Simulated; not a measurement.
**PbS: how the settings move a single-point run**

Question: which choices in the input matter for PbS? The cell is built on a prototype (CsCl type) and needn't be the phase found in nature.

Program: an electronic-structure code. Level of theory: reference: DFT, HSE06, plane waves, PAW. These are calculated values, not measurements.

6 further runs of the same task are left out: 1 for a known fault of the program, 5 that didn't finish.

## (1) The system as given

It takes space group Pm-3m (No. 221, cubic). Conventional cell: a = 3.635 Å, b = 3.635 Å, c = 3.635 Å, α = 90.00°, β = 90.00°, γ = 90.00°. Around Pb (site symmetry m-3m) lie 8 S at 3.15 Å. S (site symmetry m-3m) is surrounded by 8 Pb at 3.15 Å.

Coordinates:

```cif
data_structure
_symmetry_space_group_name_H-M 'Pm-3m'
_symmetry_Int_Tables_number 221
_cell_length_a 3.6351
_cell_length_b 3.6351
_cell_length_c 3.6351
_cell_angle_alpha 90.000
_cell_angle_beta 90.000
_cell_angle_gamma 90.000
_cell_volume 48.04
loop_
_atom_site_label
_atom_site_type_symbol
_atom_site_symmetry_multiplicity
_atom_site_Wyckoff_symbol
_atom_site_fract_x
_atom_site_fract_y
_atom_site_fract_z
_atom_site_occupancy
Pb1 Pb 1 a 0.00000 0.00000 0.00000 1
S1 S 1 b 0.50000 0.50000 0.50000 1
```

## (2) Reference

File input.yaml:

```yaml
crystal:
  lattice:
    - [3.6351320337, 0.0, 0.0]
    - [0.0, 3.6351320337, 0.0]
    - [0.0, 0.0, 3.6351320337]
  atoms:
    - { symbol: Pb, position: [0.0, 0.0, 0.0] }
    - { symbol: S, position: [0.5, 0.5, 0.5] }
kpoints:
  mp_grid: { grid: [4, 4, 4] }
hamiltonian:
  xc: hse06
scf:
  occupations: { method: fermi_dirac, width: 0.02 }
  n_extra_bands: 4
output:
  forces: true
  stress: true
  eigenvalues: true
  write_density: true
  write_potential: true
  elf: true
  volumetric_format: npy
```

Launch:

```
$ dft run input.yaml --threads 4 --pin off --max-ram 3686MiB --backend cpu --events-out ev --progress --plain --runs-dir out
```

Output, shortened:

```text
Warning: output.stress: scf.convergence.dr2_threshold = 1e-7 eV (the SCF's general default) is looser than the 2e-10 eV advised for a printed stress (1e-10 eV for each atom of the cell: 2). What an SCF threshold leaves in a stress goes as its square root, and in the free energy as the [...]
Warning: output.stress: scf.exx.energy_threshold = 1e-6 eV is looser than the 2e-8 eV advised for a stress under a hybrid functional (1e-8 eV for each atom of the cell: 2). Every SCF of the exchange loop can meet its threshold on dr2 while the loop round them stops early: no threshold on [...]
Warning: RAYON_NUM_THREADS=4 ignored (pool sized by the plan → 4); use --threads N
scf.n_extra_bands = 4 over 10 filled bands (N_el = 20.0): the run solves 14 bands
[...]
Pseudopotentials: kind: paw
Pseudopotential: Pb, paw, valence charge 14, recommended cutoff 420 eV (normal), Pb.paw
Pseudopotential: S, paw, valence charge 6, recommended cutoff 420 eV (normal), S.paw
Functional definition: HSE06
[...]
Crystal: 2 atoms, lattice volume = 48.035 Å³
Basis set: ecut = 420 eV, 925 PW (Γ), exchange–correlation on 50×50×50 points (8 copies of the dense FFT grid, shifted against one another)
Bands: 14, of which v1, the nominal top of the filled ones, is band 10 counted from 1 (9 counted from 0)
Symmetry: 48 space group operations
Space group: Pm-3m (ITA 221), of the structure as read, at distance tolerance 3.6e-5 Å
k-points: 10 of 64
[...]
SCF iter   1: F=—  HF=-12808.985417 eV  |F-HF|=—  |Δ(HF+E_count)|=         —  Δρ=2.11e-3  dr2=3.13e-3  ethr=1.77e-3  ⟨swp⟩=11.2  Hψ=643  notcnv=0
[...]
Frozen-core exchange: fock
[...]
SCF 2 stopped early in 6 iterations: F = -12813.061905 eV  dr2 = 9.03e-7
hybrid outer 1: dexx = +5.086e-3 eV, tail = 1.02e-5 eV
[...]
Frozen-core exchange: fock
[...]
SCF iter   4: F=-12813.061783 eV  HF=-12813.061783 eV  |F-HF|=1.93e-10  |Δ(HF+E_count)|=   3.99e-9  Δρ=9.29e-7  dr2=3.67e-10  ethr=4.90e-11  ⟨swp⟩=3.2  Hψ=325  notcnv=0
[...]
hybrid outer 2: dexx = +8.362e-8 eV, tail = 3.24e-9 eV, Δε = 3.43e-3 eV (about 8.08e-5 eV left of the loop's levels)
hybrid SCF converged: 2 outer / 10 inner (+5 warm-up), last move |dexx| = 8.36e-8 eV, tail = 3.24e-9 eV
Stability not checked: this state was not tested for a lower state beside it, because the functional holds exact exchange (a hybrid, or Hartree-Fock), whose exchange loop this test does not read (fock_operator; see scf.lower_state_search)
Free energy (F): -12813.061783 eV
Frozen-core exchange: fock
[...]
E sigma→0 (E₀):  -12813.061740 eV
Entropy (-TS):   -0.000087 eV (-0.043 meV/atom)
Fermi energy:    8.713031 eV
[...]
--- Forces (eV/Å), atoms counted from 1 ---
  atom   1  Pb    -0.00000000     0.00000000     0.00000000
  atom   2  S      0.00000000     0.00000000     0.00000000
[...]
--- Stress (GPa, compression-positive) ---
       -1.640130       0.000000       0.000000
        0.000000      -1.640130       0.000000
        0.000000       0.000000      -1.640130
  P = ⅓ Tr σ = -1.6401 GPa (-16.401 kbar)
--- Band table (eV; the first three rows and the last of 10) ---
  k-point 0: bands = ["-9.9172", "-9.9172", "-9.7032", "-9.7032", "-9.7032", "-5.9111", "1.6923", "6.8703", "6.8703", "6.8703", "14.9384", "14.9384", "16.4198", "16.4198"]
[...]
```

Run time: 15 s. Hardware: 4 threads of an x86-64 CPU, shared host; peak memory 0.74 GiB.

## (3) Changed: exchange pbe, correlation pbe, coeff 1.0

input.yaml: that of step 2 with these lines changed.

```diff
@@ -11,3 +11,3 @@
 hamiltonian:
-  xc: hse06
+  xc: { exchange: pbe, correlation: pbe, exx: { coeff: 1.0 } }
 scf:
@@ -19,5 +19 @@
   eigenvalues: true
-  write_density: true
-  write_potential: true
-  elf: true
-  volumetric_format: npy
```

Launch:

```
$ dft run input.yaml --threads 4 --pin off --max-ram 3686MiB --backend cpu --events-out ev --progress --plain --runs-dir out
```

Output, shortened:

```text
Warning: output.stress: scf.convergence.dr2_threshold = 1e-7 eV (the SCF's general default) is looser than the 2e-10 eV advised for a printed stress (1e-10 eV for each atom of the cell: 2). What an SCF threshold leaves in a stress goes as its square root, and in the free energy as the [...]
Warning: output.stress: scf.exx.energy_threshold = 1e-6 eV is looser than the 2e-8 eV advised for a stress under a hybrid functional (1e-8 eV for each atom of the cell: 2). Every SCF of the exchange loop can meet its threshold on dr2 while the loop round them stops early: no threshold on [...]
Warning: RAYON_NUM_THREADS=4 ignored (pool sized by the plan → 4); use --threads N
scf.n_extra_bands = 4 over 10 filled bands (N_el = 20.0): the run solves 14 bands
[...]
[... 3 set-up lines as earlier in the session ...]
Functional definition: unnamed
[...]
Crystal: 2 atoms, lattice volume = 48.035 Å³
Basis set: ecut = 420 eV, 925 PW (Γ), exchange–correlation on 50×50×50 points (8 copies of the dense FFT grid, shifted against one another)
[...]
Frozen-core exchange: fock
[...]
SCF iter   4: F=-12814.618760 eV  HF=-12814.618760 eV  |F-HF|=2.63e-9  |Δ(HF+E_count)|=   1.05e-7  Δρ=1.94e-6  dr2=4.97e-9  ethr=4.55e-10  ⟨swp⟩=3.6  Hψ=301  notcnv=0
[...]
hybrid outer 2: dexx = +1.599e-6 eV, tail = 3.70e-8 eV, Δε = 2.46e-3 eV (about 1.73e-4 eV left of the loop's levels)
hybrid SCF converged: 2 outer / 10 inner (+0 warm-up), last move |dexx| = 1.60e-6 eV, tail = 3.70e-8 eV
Stability not checked: this state was not tested for a lower state beside it, because the functional holds exact exchange (a hybrid, or Hartree-Fock), whose exchange loop this test does not read (fock_operator; see scf.lower_state_search)
Free energy (F): -12814.618760 eV
Frozen-core exchange: fock
[...]
E sigma→0 (E₀):  -12814.618760 eV
Fermi energy:    8.347852 eV
[...]
--- Forces (eV/Å), atoms counted from 1 ---
  atom   1  Pb    -0.00000000    -0.00000000     0.00000000
  atom   2  S      0.00000000    -0.00000000     0.00000000
[...]
--- Stress (GPa, compression-positive) ---
       -3.666870       0.000000       0.000000
       -0.000000      -3.666870      -0.000000
        0.000000       0.000000      -3.666870
  P = ⅓ Tr σ = -3.6669 GPa (-36.669 kbar)
--- Band table (eV; the first three rows and the last of 10) ---
  k-point 0: bands = ["-18.0015", "-18.0015", "-17.8162", "-17.8162", "-17.8162", "-13.0336", "-2.0965", "3.2620", "3.2620", "3.2620", "17.3488", "17.3488", "19.9934", "19.9934"]
[...]
```

Run time: 36 s. Hardware: 4 threads of an x86-64 CPU, shared host; peak memory 0.73 GiB.

A change of functional puts the total energy on another scale; the pressure goes from -1.6 to -3.7 GPa and a gap of 3.95 eV opens on the mesh. At this fixed cell a lower pressure means that this functional prefers a smaller volume than the reference.

## (4) Changed: exchange pbe, correlation pbe, coeff 0.3, omega 0.5

input.yaml: that of step 2 with these lines changed.

```diff
@@ -11,3 +11,3 @@
 hamiltonian:
-  xc: hse06
+  xc: { exchange: pbe, correlation: pbe, exx: { coeff: 0.3, omega: 0.5 } }
 scf:
@@ -19,5 +19 @@
   eigenvalues: true
-  write_density: true
-  write_potential: true
-  elf: true
-  volumetric_format: npy
```

Launch:

```
$ dft run input.yaml --threads 4 --pin off --max-ram 3686MiB --backend cpu --events-out ev --progress --plain --runs-dir out
```

Output, shortened:

```text
Warning: output.stress: scf.convergence.dr2_threshold = 1e-7 eV (the SCF's general default) is looser than the 2e-10 eV advised for a printed stress (1e-10 eV for each atom of the cell: 2). What an SCF threshold leaves in a stress goes as its square root, and in the free energy as the [...]
Warning: output.stress: scf.exx.energy_threshold = 1e-6 eV is looser than the 2e-8 eV advised for a stress under a hybrid functional (1e-8 eV for each atom of the cell: 2). Every SCF of the exchange loop can meet its threshold on dr2 while the loop round them stops early: no threshold on [...]
Warning: RAYON_NUM_THREADS=4 ignored (pool sized by the plan → 4); use --threads N
scf.n_extra_bands = 4 over 10 filled bands (N_el = 20.0): the run solves 14 bands
[...]
[... 4 set-up lines as earlier in the session ...]
[...]
Crystal: 2 atoms, lattice volume = 48.035 Å³
Basis set: ecut = 420 eV, 925 PW (Γ), exchange–correlation on 50×50×50 points (8 copies of the dense FFT grid, shifted against one another)
[...]
SCF iter   4: F=-12813.739725 eV  HF=-12813.739725 eV  |F-HF|=2.71e-9  |Δ(HF+E_count)|=   6.28e-8  Δρ=2.59e-6  dr2=3.73e-9  ethr=5.96e-11  ⟨swp⟩=4.2  Hψ=389  notcnv=0  defer=1
[...]
hybrid outer 2: dexx = +7.432e-8 eV, tail = 1.18e-8 eV, Δε = 4.91e-3 eV (about 2.28e-4 eV left of the loop's levels)
hybrid SCF converged: 2 outer / 9 inner (+5 warm-up), last move |dexx| = 7.43e-8 eV, tail = 1.18e-8 eV
Stability not checked: this state was not tested for a lower state beside it, because the functional holds exact exchange (a hybrid, or Hartree-Fock), whose exchange loop this test does not read (fock_operator; see scf.lower_state_search)
Free energy (F): -12813.739725 eV
Frozen-core exchange: fock
[...]
E sigma→0 (E₀):  -12813.739719 eV
Entropy (-TS):   -0.000012 eV (-0.006 meV/atom)
Fermi energy:    8.744624 eV
[...]
--- Forces (eV/Å), atoms counted from 1 ---
  atom   1  Pb    -0.00000000     0.00000000     0.00000000
  atom   2  S      0.00000000     0.00000000     0.00000000
[...]
--- Stress (GPa, compression-positive) ---
       -1.214797       0.000000       0.000000
        0.000000      -1.214797       0.000000
        0.000000       0.000000      -1.214797
  P = ⅓ Tr σ = -1.2148 GPa (-12.148 kbar)
--- Band table (eV; the first three rows and the last of 10) ---
  k-point 0: bands = ["-9.6565", "-9.6565", "-9.4500", "-9.4500", "-9.4500", "-5.5069", "1.9681", "7.1297", "7.1297", "7.1297", "14.7541", "14.7541", "16.1557", "16.1557"]
[...]
```

Wall time 15 s (4 threads of an x86-64 CPU, shared host); peak memory 0.74 GiB.

Total energies don't compare across a change of functional; the pressure goes from -1.6 to -1.2 GPa.

[end of part 1 of 2]
